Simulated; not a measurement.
# interstitial H in Cd: molecular dynamics

Purpose: to see whether the interstitial stays in its void or moves on. The start is relaxed first. Runs: 300 steps of 0.5 fs under a Langevin thermostat at 1200 K; 300 steps of 0.5 fs at constant energy, with velocities drawn for 1680 K. The host cell (hcp) has 12 atoms; the extra atom is the last.

Method: DFT LDA, plane waves, PAW, scalar-relativistic, no spin polarisation.

**1. The starting structure**

The cell holds 13 atoms (Cd12H): a = 5.960 Å, b = 8.940 Å, c = 5.620 Å, α = 90.00°, β = 90.00°, γ = 120.00°.

Structure file:

```xyz
13
Lattice="5.9600 0.0000 0.0000 -4.4700 7.7423 0.0000 0.0000 0.0000 5.6203" Properties=species:S:1:pos:R:3 pbc="T T T"
Cd    0.0000    0.0000    0.0000
Cd    0.0000    1.7205    2.8101
Cd   -1.4900    2.5808    0.0000
Cd   -1.4900    4.3013    2.8101
Cd   -2.9800    5.1615    0.0000
Cd   -2.9800    6.8820    2.8101
Cd    2.9800    0.0000    0.0000
Cd    2.9800    1.7205    2.8101
Cd    1.4900    2.5808    0.0000
Cd    1.4900    4.3013    2.8101
Cd    0.0000    5.1615    0.0000
Cd    0.0000    6.8820    2.8101
H    -1.4231    2.5913    3.6237
```

**2. Preparing the start**

File input.yaml:

```yaml
crystal:
  lattice:
    - [5.96, 0.0, 0.0]
    - [-4.47, 7.742267, 0.0]
    - [0.0, 0.0, 5.62028]
  atoms:
    - { symbol: Cd, position: [0.0, 0.0, 0.0] }
    - { symbol: Cd, position: [0.1666667, 0.2222222, 0.5] }
    - { symbol: Cd, position: [0.0, 0.3333333, 0.0] }
    - { symbol: Cd, position: [0.1666667, 0.5555556, 0.5] }
    - { symbol: Cd, position: [0.0, 0.6666667, 0.0] }
    - { symbol: Cd, position: [0.1666667, 0.8888889, 0.5] }
    - { symbol: Cd, position: [0.5, 0.0, 0.0] }
    - { symbol: Cd, position: [0.6666667, 0.2222222, 0.5] }
    - { symbol: Cd, position: [0.5, 0.3333333, 0.0] }
    - { symbol: Cd, position: [0.6666667, 0.5555556, 0.5] }
    - { symbol: Cd, position: [0.5, 0.6666667, 0.0] }
    - { symbol: Cd, position: [0.6666667, 0.8888889, 0.5] }
    - { symbol: H, position: [0.0122489, 0.3347012, 0.6447549] }
basis:
  ecutwfc: 420.0
kpoints:
  mp_grid: { grid: [3, 2, 3] }
hamiltonian:
  xc: lda
scf:
  occupations: { method: fermi_dirac, width: 0.1 }
  lower_state_search: "off"
relax:
  f_tol: 0.08
  max_steps: 25
  adjacent_minimum: "off"
```

Launch:

```
$ dft run input.yaml --threads 4 --pin off --max-ram 10240MiB --backend cpu --events-out ev --progress --plain --runs-dir out
```

Standard output, shortened:

```text
Warning: RAYON_NUM_THREADS=4 ignored (pool sized by the plan → 4); use --threads N
[...]
Pseudopotentials: kind: paw
Pseudopotential: Cd, paw, valence charge 20, recommended cutoff 420 eV (normal), Cd.paw
Pseudopotential: H, paw, valence charge 1, recommended cutoff 420 eV (normal), H.paw
Functional definition: SPW92
[...]
Crystal: 13 atoms, lattice volume = 259.342 Å³
Basis set: ecut = 420 eV, 5051 PW (Γ)
Bands: 145, of which v1, the nominal top of the filled ones, is band 121 counted from 1 (120 counted from 0)
Symmetry: 1 space group operations
Space group: P1 (ITA 1), of the structure as read, at distance tolerance 6.4e-5 Å
k-points: 10 of 18 (time reversal used)
[...]
SCF iter   1: F=—  HF=-97428.873406 eV  |F-HF|=—  |Δ(HF+E_count)|=         —  Δρ=1.03e-2  dr2=2.12e-1  ethr=1.77e-3  ⟨swp⟩=5.0  Hψ=4603  notcnv=0  defer=44
[...]
relax step   1: F+E_penalty+E_count = -97428.80261959 eV  Δ(F+E_penalty+E_count) = +0.000e0 eV  max|allowed force component| = 1.056e0 eV/Å  Δτ_max = 0.0000 Å  (6 SCF iters, dr2 threshold 1.00e-4 eV, accepted)
[...]
relax step   4: F+E_penalty+E_count = -97429.15583515 eV  Δ(F+E_penalty+E_count) = -5.533e-2 eV  max|allowed force component| = 1.333e-1 eV/Å  Δτ_max = 0.1347 Å  (6 SCF iters, dr2 threshold 8.17e-6 eV, accepted)
[...]
relax step   5: F+E_penalty+E_count = -97429.18774503 eV  Δ(F+E_penalty+E_count) = -3.191e-2 eV  max|allowed force component| = 5.261e-2 eV/Å  Δτ_max = 0.2000 Å  (9 SCF iters, accepted)
[...]
  atom   3  Cd     0.00630851     0.01004321     0.01506100
  atom   4  Cd     0.01259622     0.00480254     0.01134687
  atom   5  Cd    -0.02423998    -0.01279723     0.03072744
  atom   6  Cd     0.02241062    -0.00703991    -0.02726275
  atom   7  Cd    -0.00969322    -0.00497074    -0.04632351
  atom   8  Cd    -0.05261447    -0.02906933     0.02836564
[...]
--- Relaxed structure (5 steps of the walk, 5 accepted, 0 SCFs on fresh bases) ---
  F+E_penalty+E_count = -97429.18774503 eV   max|allowed force component| = 5.261e-2 eV/Å
  atoms:
    - { symbol: Cd, position: [0.011966885723593447, 0.0037804474132809595, -0.007536719215661031] }
    - { symbol: Cd, position: [0.15366232343487324, 0.20743813879786285, 0.45265700323325625] }
    - { symbol: Cd, position: [0.010556723005239715, 0.33792611519161714, 0.024873569265277323] }
    - { symbol: Cd, position: [0.1556225869357527, 0.5601840152104061, 0.46402677789167396] }
    - { symbol: Cd, position: [0.01386104293544177, 0.6742905987846832, 0.0008696643094599668] }
    - { symbol: Cd, position: [0.14821054508425435, 0.8803347128097583, 0.5272112362209695] }
    - { symbol: Cd, position: [0.5082763030235231, 0.0023644464357999288, -0.01608623103546182] }
    - { symbol: Cd, position: [0.6347092124874714, 0.20408162615211917, 0.43684238765771544] }
    - { symbol: Cd, position: [0.5120489065945788, 0.3379280316494712, -0.034803244306536606] }
    - { symbol: Cd, position: [0.6555115570959354, 0.5494733644829306, 0.5207024172541687] }
    - { symbol: Cd, position: [0.5204791114086987, 0.6747409398544627, 0.04113659862023652] }
    - { symbol: Cd, position: [0.65236585187087, 0.8813591889615913, 0.5484074451581857] }
    - { symbol: H, position: [0.03497805039976809, 0.3541329742560176, 0.6864539949467166] }
```

Run time: 15 s. Hardware: 4 threads of Intel Xeon 6975P-C (Granite Rapids), shared host; peak memory 1.1 GiB.

Step by step:

```tsv
step	energy from step 1 (eV/cell)	largest force component (eV/Å)
1	0.0000	1.0565
2	-0.2526	0.4267
3	-0.2979	0.2239
4	-0.3532	0.1333
5	-0.3851	0.0526
```

Step 1 is the start.

Largest move: Cd8, 0.40 Å.

**3. Run 1**

300 steps of 0.5 fs under a Langevin thermostat at 1200 K, from the relaxed start.

File input.yaml:

```yaml
crystal:
  lattice:
    - [5.96, 0.0, 0.0]
    - [-4.47, 7.742267, 0.0]
    - [0.0, 0.0, 5.62028]
  atoms:
    - { symbol: Cd, position: [0.01196689, 0.00378045, -0.00753672] }
    - { symbol: Cd, position: [0.15366232, 0.20743814, 0.452657] }
    - { symbol: Cd, position: [0.01055672, 0.33792612, 0.02487357] }
    - { symbol: Cd, position: [0.15562259, 0.56018402, 0.46402678] }
    - { symbol: Cd, position: [0.01386104, 0.6742906, 0.00086966] }
    - { symbol: Cd, position: [0.14821055, 0.88033471, 0.52721124] }
    - { symbol: Cd, position: [0.5082763, 0.00236445, -0.01608623] }
    - { symbol: Cd, position: [0.63470921, 0.20408163, 0.43684239] }
    - { symbol: Cd, position: [0.51204891, 0.33792803, -0.03480324] }
    - { symbol: Cd, position: [0.65551156, 0.54947336, 0.52070242] }
    - { symbol: Cd, position: [0.52047911, 0.67474094, 0.0411366] }
    - { symbol: Cd, position: [0.65236585, 0.88135919, 0.54840745] }
    - { symbol: H, position: [0.03497805, 0.35413297, 0.68645399] }
basis:
  ecutwfc: 420.0
kpoints:
  mp_grid: { grid: [3, 2, 3] }
hamiltonian:
  xc: lda
scf:
  occupations: { method: fermi_dirac, width: 0.1 }
  lower_state_search: "off"
md:
  timestep: 0.5
  n_steps: 300
  ensemble: nvt_langevin
  temperature: 1200.0
  initial_velocities: maxwell_boltzmann
  seed: 772885
  friction: 0.01
```

Launch:

```
$ dft run input.yaml --threads 4 --pin off --max-ram 10240MiB --backend cpu --events-out ev --progress --plain --runs-dir out
```

Standard output, shortened:

```text
Warning: md: disabling space-group detection — thermal motion breaks the input geometry's symmetry, so no spatial operation reduces the k-mesh or symmetrises the density; time reversal is kept, so that k and −k are solved as one point where they differ and the mesh holds both, and exact [...]
Warning: RAYON_NUM_THREADS=4 ignored (pool sized by the plan → 4); use --threads N
[...]
[... 4 set-up lines as earlier in the session ...]
[...]
Crystal: 13 atoms, lattice volume = 259.342 Å³
Basis set: ecut = 420 eV, 5051 PW (Γ)
Bands: 145, of which v1, the nominal top of the filled ones, is band 121 counted from 1 (120 counted from 0)
[... 1 set-up line as earlier in the session ...]
k-points: 10 of 18 (time reversal used)
[...]
SCF iter   1: F=—  HF=-97429.254998 eV  |F-HF|=—  |Δ(HF+E_count)|=         —  Δρ=1.01e-2  dr2=2.05e-1  ethr=1.77e-3  ⟨swp⟩=5.1  Hψ=4645  notcnv=0  defer=40
[...]
md step     0: t =     0.00 fs  T =  1107.7 K  F+E_penalty+E_count = -97429.18774503 eV  E_kin = 1.861344 eV  (9 SCF iters)
[...]
md step     9: t =     4.50 fs  T =  1026.4 K  F+E_penalty+E_count = -97429.08296378 eV  E_kin = 1.724689 eV  (4 SCF iters)
[...]
md step    18: t =     9.00 fs  T =   907.7 K  F+E_penalty+E_count = -97429.11577240 eV  E_kin = 1.525197 eV  (4 SCF iters)
[...]
md step    27: t =    13.50 fs  T =   960.3 K  F+E_penalty+E_count = -97429.03303836 eV  E_kin = 1.613645 eV  (4 SCF iters)
[...]
md step    36: t =    18.00 fs  T =  1013.5 K  F+E_penalty+E_count = -97428.96233313 eV  E_kin = 1.703074 eV  (4 SCF iters)
md step    37: t =    18.50 fs  T =  1043.3 K  F+E_penalty+E_count = -97428.96923017 eV  E_kin = 1.753145 eV  (4 SCF iters)
md step    38: t =    19.00 fs  T =   999.0 K  F+E_penalty+E_count = -97428.97619339 eV  E_kin = 1.678739 eV  (4 SCF iters)
```

**4. More of the same log: dynamics from the start**

The log, continued, shortened:

```text
md step    39: t =    19.50 fs  T =  1028.4 K  F+E_penalty+E_count = -97428.98222340 eV  E_kin = 1.728051 eV  (4 SCF iters)
[...]
md step    62: t =    31.00 fs  T =   908.2 K  F+E_penalty+E_count = -97428.73361053 eV  E_kin = 1.526051 eV  (4 SCF iters)
[...]
md step    85: t =    42.50 fs  T =   865.4 K  F+E_penalty+E_count = -97428.44991480 eV  E_kin = 1.454197 eV  (3 SCF iters)
[...]
md step   108: t =    54.00 fs  T =   571.1 K  F+E_penalty+E_count = -97428.15617052 eV  E_kin = 0.959620 eV  (4 SCF iters)
[...]
md step   299: t =   149.50 fs  T =   901.4 K  F+E_penalty+E_count = -97428.26075733 eV  E_kin = 1.514672 eV  (4 SCF iters)
[...]
md step   300: t =   150.00 fs  T =   883.2 K  F+E_penalty+E_count = -97428.26007480 eV  E_kin = 1.484164 eV  (6 SCF iters)
SCF converged after 6 iterations
Free energy (F): -97428.260075 eV
[...]
E sigma→0 (E₀):  -97428.178712 eV
Entropy (-TS):   -0.162725 eV (-12.517 meV/atom)
Fermi energy:    14.607982 eV
[...]
--- Forces (eV/Å), atoms counted from 1 ---
  atom   1  Cd    -0.90979512    -0.58089792    -0.39431080
  atom   2  Cd     0.12641661     0.42584976     0.28599656
  atom   3  Cd     0.62132090     0.06422932     0.49493228
  atom   4  Cd     0.35495585     0.35419352     0.48877628
  atom   5  Cd    -0.33255019     0.75814432    -0.55897936
  atom   6  Cd     0.16044237     0.39593423     0.19017699
  atom   7  Cd     0.47325574    -0.57727301    -0.26248726
  atom   8  Cd    -0.27082436    -0.47001459     0.28104637
[...]
--- MD trajectory: 300 steps, t = 0.0 → 150.0 fs ---
  final state: T = 883.2 K   F+E_penalty+E_count = -97428.26007480 eV   E_kin = 1.484164 eV
```

It took 12 min on 4 threads of Intel Xeon 6975P-C (Granite Rapids), shared host; peak memory 1.3 GiB.

**5. What the atoms did**

The trajectory, every 16 steps (energies from step 0); msd is the mean square displacement from the start, the centre of mass held:

```tsv
time (fs)	T (K)	potential energy change (meV/atom)	msd H (Å²)	msd Cd (Å²)
0.0	1108	0.0	0.000	0.000
8.0	982	6.3	0.268	0.001
16.0	865	17.5	0.614	0.005
24.0	977	21.2	0.779	0.011
32.0	976	36.1	0.703	0.019
40.0	970	51.4	0.575	0.029
48.0	681	70.8	0.499	0.039
56.0	709	80.0	0.335	0.047
64.0	788	83.0	0.118	0.055
72.0	808	88.2	0.103	0.062
80.0	934	91.6	0.325	0.068
88.0	869	96.8	0.500	0.076
96.0	749	97.5	0.616	0.083
104.0	815	99.4	0.593	0.089
112.0	906	91.9	0.508	0.092
120.0	1031	86.9	0.464	0.095
128.0	1139	92.1	0.351	0.099
136.0	971	85.7	0.169	0.102
144.0	1072	72.9	0.123	0.103
150.0	883	71.4	0.180	0.103
```

time (fs), T (K) and a bar:
```
      0.0       1108 ##############################
      6.5       1054 ###########################
     13.0        961 #####################
     19.5       1028 #########################
     26.0        867 ###############
     32.5        977 ######################
     39.0       1013 ########################
     45.5        801 ##########
     52.0        641 
     58.5        698 ####
     65.0        808 ###########
     71.5        800 ##########
     78.5        949 ####################
     85.0        872 ###############
     91.5        855 ##############
     98.0        789 ##########
    104.5        817 ###########
    111.0        837 #############
    117.5        904 #################
    124.0        978 ######################
    130.5       1031 #########################
    137.0        931 ###################
    143.5       1063 ###########################
    150.0        883 ################
```

**6. Positions and forces**

Extended XYZ, with forces in eV/Å:

```xyz
13
Lattice="5.960 0.000 0.000 -4.470 7.742 0.000 0.000 0.000 5.620" Properties=species:S:1:pos:R:3:forces:R:3 pbc="T T T" time_fs=19.0 T=999 dE=0.2116
Cd    0.087    0.006   -0.011   -0.063    0.272   -0.145
Cd    0.041    1.560    2.565   -0.325    0.137    0.103
Cd   -1.400    2.651    0.171   -0.036   -0.410   -0.057
Cd   -1.625    4.322    2.525    0.210    0.291   -0.566
Cd   -3.048    5.135    0.058    0.131    0.317    0.011
Cd   -2.965    6.859    2.934   -0.287   -0.261    0.133
Cd    3.025   -0.075   -0.039   -0.069    0.286   -0.143
Cd    2.841    1.556    2.414    0.347    0.214    0.009
Cd    1.514    2.671   -0.240   -0.071   -0.383   -0.125
Cd    1.451    4.324    2.890   -0.157   -0.119    0.019
Cd    0.062    5.257    0.198   -0.012    0.020    0.124
Cd   -0.088    6.834    3.099    0.246    0.047   -0.039
H    -1.588    3.514    4.066    0.086   -0.411    0.674
13
Lattice="5.960 0.000 0.000 -4.470 7.742 0.000 0.000 0.000 5.620" Properties=species:S:1:pos:R:3:forces:R:3 pbc="T T T" time_fs=37.5 T=960 dE=0.5931
Cd    0.146   -0.030   -0.001   -0.119    0.412   -0.201
Cd    0.098    1.491    2.584   -0.768    0.441    0.108
Cd   -1.425    2.671    0.180    0.127   -0.628   -0.362
Cd   -1.637    4.284    2.434    0.298   -0.015    0.615
Cd   -3.146    5.058    0.088    0.403    0.765   -0.132
Cd   -2.900    6.885    2.911   -0.548   -0.714    0.277
Cd    3.070   -0.148   -0.012   -0.318    0.544   -0.087
Cd    2.788    1.524    2.405    0.832    0.645   -0.102
Cd    1.514    2.717   -0.232   -0.447   -0.766   -0.228
Cd    1.443    4.430    2.835   -0.301   -0.268    0.156
Cd    0.010    5.275    0.194    0.029   -0.283   -0.014
Cd   -0.127    6.871    3.122    0.493   -0.057   -0.050
H    -2.015    3.170    4.010    0.319   -0.075    0.019
13
Lattice="5.960 0.000 0.000 -4.470 7.742 0.000 0.000 0.000 5.620" Properties=species:S:1:pos:R:3:forces:R:3 pbc="T T T" time_fs=56.0 T=709 dE=1.0404
Cd    0.211   -0.062    0.010   -0.278    0.484   -0.303
Cd    0.082    1.396    2.580   -0.912    0.717    0.154
Cd   -1.485    2.625    0.172    0.282   -0.561   -0.760
Cd   -1.634    4.247    2.396    0.313    0.310    0.662
Cd   -3.208    5.012    0.137    0.638    0.873   -0.244
Cd   -2.859    6.889    2.867   -0.522   -1.079    0.390
Cd    3.066   -0.210   -0.003   -0.461    1.024   -0.131
Cd    2.718    1.517    2.391    1.085    0.934   -0.033
Cd    1.536    2.714   -0.224   -0.683   -0.950   -0.395
Cd    1.412    4.522    2.787   -0.223   -0.454    0.271
Cd   -0.034    5.331    0.165    0.187   -0.982   -0.061
Cd   -0.115    6.909    3.112    0.414   -0.146    0.029
H    -1.903    2.811    3.572    0.160   -0.170    0.422
13
Lattice="5.960 0.000 0.000 -4.470 7.742 0.000 0.000 0.000 5.620" Properties=species:S:1:pos:R:3:forces:R:3 pbc="T T T" time_fs=75.0 T=792 dE=1.1735
Cd    0.281   -0.079    0.061   -0.417    0.340   -0.467
Cd    0.012    1.323    2.539   -0.779    1.232    0.243
Cd   -1.567    2.564    0.147    0.436   -0.320   -0.156
Cd   -1.678    4.194    2.398    0.380   -0.015    0.735
Cd   -3.227    4.994    0.184    0.586    0.741   -0.557
Cd   -2.882    6.862    2.842   -0.111   -0.776    0.521
Cd    3.069   -0.252    0.020   -0.501    1.227   -0.213
Cd    2.687    1.541    2.356    0.801    0.770    0.162
Cd    1.529    2.677   -0.199   -0.700   -0.787   -0.470
Cd    1.365    4.593    2.729   -0.121   -0.808    0.478
Cd   -0.074    5.333    0.119    0.509   -1.389   -0.158
Cd   -0.074    6.921    3.104   -0.188   -0.301    0.226
H    -1.355    2.339    3.984    0.103    0.086   -0.342
13
Lattice="5.960 0.000 0.000 -4.470 7.742 0.000 0.000 0.000 5.620" Properties=species:S:1:pos:R:3:forces:R:3 pbc="T T T" time_fs=94.0 T=841 dE=1.2747
Cd    0.395   -0.074    0.111   -0.812    0.059   -0.580
Cd   -0.028    1.278    2.507   -0.429    1.330    0.141
Cd   -1.654    2.507    0.102    0.668   -0.247   -0.675
Cd   -1.721    4.111    2.401    0.565    0.162    0.924
Cd   -3.178    4.984    0.267    0.205    0.407   -0.908
Cd   -2.930    6.841    2.881    0.275   -0.451    0.534
Cd    3.095   -0.251    0.058   -0.074    1.154   -0.273
Cd    2.684    1.630    2.356    0.389    0.254    0.428
Cd    1.488    2.598   -0.225   -0.476   -0.185   -0.487
Cd    1.321    4.628    2.716   -0.112   -0.971    0.465
Cd   -0.073    5.312    0.074    0.628   -1.368   -0.247
Cd   -0.076    6.919    3.061   -0.642   -0.332    0.366
H    -0.778    2.287    3.915   -0.185    0.189    0.310
13
Lattice="5.960 0.000 0.000 -4.470 7.742 0.000 0.000 0.000 5.620" Properties=species:S:1:pos:R:3:forces:R:3 pbc="T T T" time_fs=112.5 T=928 dE=1.1817
Cd    0.456   -0.069    0.127   -0.946   -0.185   -0.680
Cd   -0.076    1.299    2.449   -0.229    1.300    0.415
Cd   -1.725    2.466    0.077    0.581   -0.042   -0.297
Cd   -1.759    4.058    2.458    0.804    0.177    0.929
Cd   -3.142    4.967    0.338    0.006    0.470   -0.997
Cd   -2.958    6.791    2.937    0.286   -0.005    0.471
Cd    3.131   -0.191    0.060    0.300    0.478   -0.304
Cd    2.693    1.688    2.357   -0.019   -0.196    0.550
Cd    1.445    2.567   -0.302   -0.417    0.050   -0.511
Cd    1.281    4.631    2.724   -0.173   -1.062    0.484
Cd   -0.062    5.258    0.053    0.399   -0.759   -0.208
Cd   -0.107    6.915    2.998   -0.643   -0.177    0.471
H    -0.798    2.611    4.138    0.051   -0.049   -0.323
13
Lattice="5.960 0.000 0.000 -4.470 7.742 0.000 0.000 0.000 5.620" Properties=species:S:1:pos:R:3:forces:R:3 pbc="T T T" time_fs=131.0 T=996 dE=1.1787
Cd    0.490   -0.058    0.089   -1.074   -0.399   -0.542
Cd   -0.104    1.361    2.368    0.398    0.393    0.229
Cd   -1.744    2.484    0.062    0.788    0.003   -0.825
Cd   -1.760    4.020    2.545    0.568    0.856    0.787
Cd   -3.078    4.931    0.387   -0.213    0.631   -0.915
Cd   -2.977    6.708    3.014    0.135    0.305    0.328
Cd    3.149   -0.122    0.085    0.614   -0.068   -0.350
Cd    2.711    1.735    2.361   -0.652   -0.619    0.524
Cd    1.394    2.543   -0.406   -0.283    0.270   -0.466
Cd    1.192    4.582    2.696    0.095   -1.005    0.419
Cd   -0.063    5.191    0.073    0.261   -0.359   -0.321
Cd   -0.110    6.908    2.949   -0.583   -0.017    0.471
H    -1.123    2.497    3.450   -0.053    0.009    0.661
13
Lattice="5.960 0.000 0.000 -4.470 7.742 0.000 0.000 0.000 5.620" Properties=species:S:1:pos:R:3:forces:R:3 pbc="T T T" time_fs=150.0 T=883 dE=0.9277
Cd    0.463   -0.043    0.033   -0.910   -0.581   -0.394
Cd   -0.090    1.424    2.324    0.126    0.426    0.286
Cd   -1.752    2.510    0.025    0.621    0.064    0.495
Cd   -1.707    4.022    2.659    0.355    0.354    0.489
Cd   -3.026    4.918    0.394   -0.333    0.758   -0.559
Cd   -2.979    6.613    3.081    0.160    0.396    0.190
Cd    3.164   -0.074    0.098    0.473   -0.577   -0.263
Cd    2.699    1.729    2.389   -0.271   -0.470    0.281
Cd    1.339    2.539   -0.486   -0.151    0.271   -0.306
Cd    1.112    4.506    2.690    0.366   -1.087    0.363
Cd   -0.029    5.088    0.066    0.039    0.134   -0.343
Cd   -0.045    6.889    2.898   -0.611    0.286    0.458
H    -1.635    2.290    3.916    0.132    0.026   -0.696
```

On run 1: Against a set 1200 K the second half averages 914 K with a spread of 102 K (in equilibrium 13 atoms would scatter by about 272 K, over a far longer run); 90 meV/atom has gone into potential energy, and a thermostat that acts over some 100 fs has not made it up in 150 fs. The farthest move is 0.89 Å against a mean nearest distance of 2.9 Å: a large displacement, and the run is too short to tell whether atoms leave their places. The interstitial H13 strays up to 0.89 Å from where this run began and ends 0.43 Å from it (the host's drift taken out), so it has kept its site.

(Part 1 of 2 ends here.)
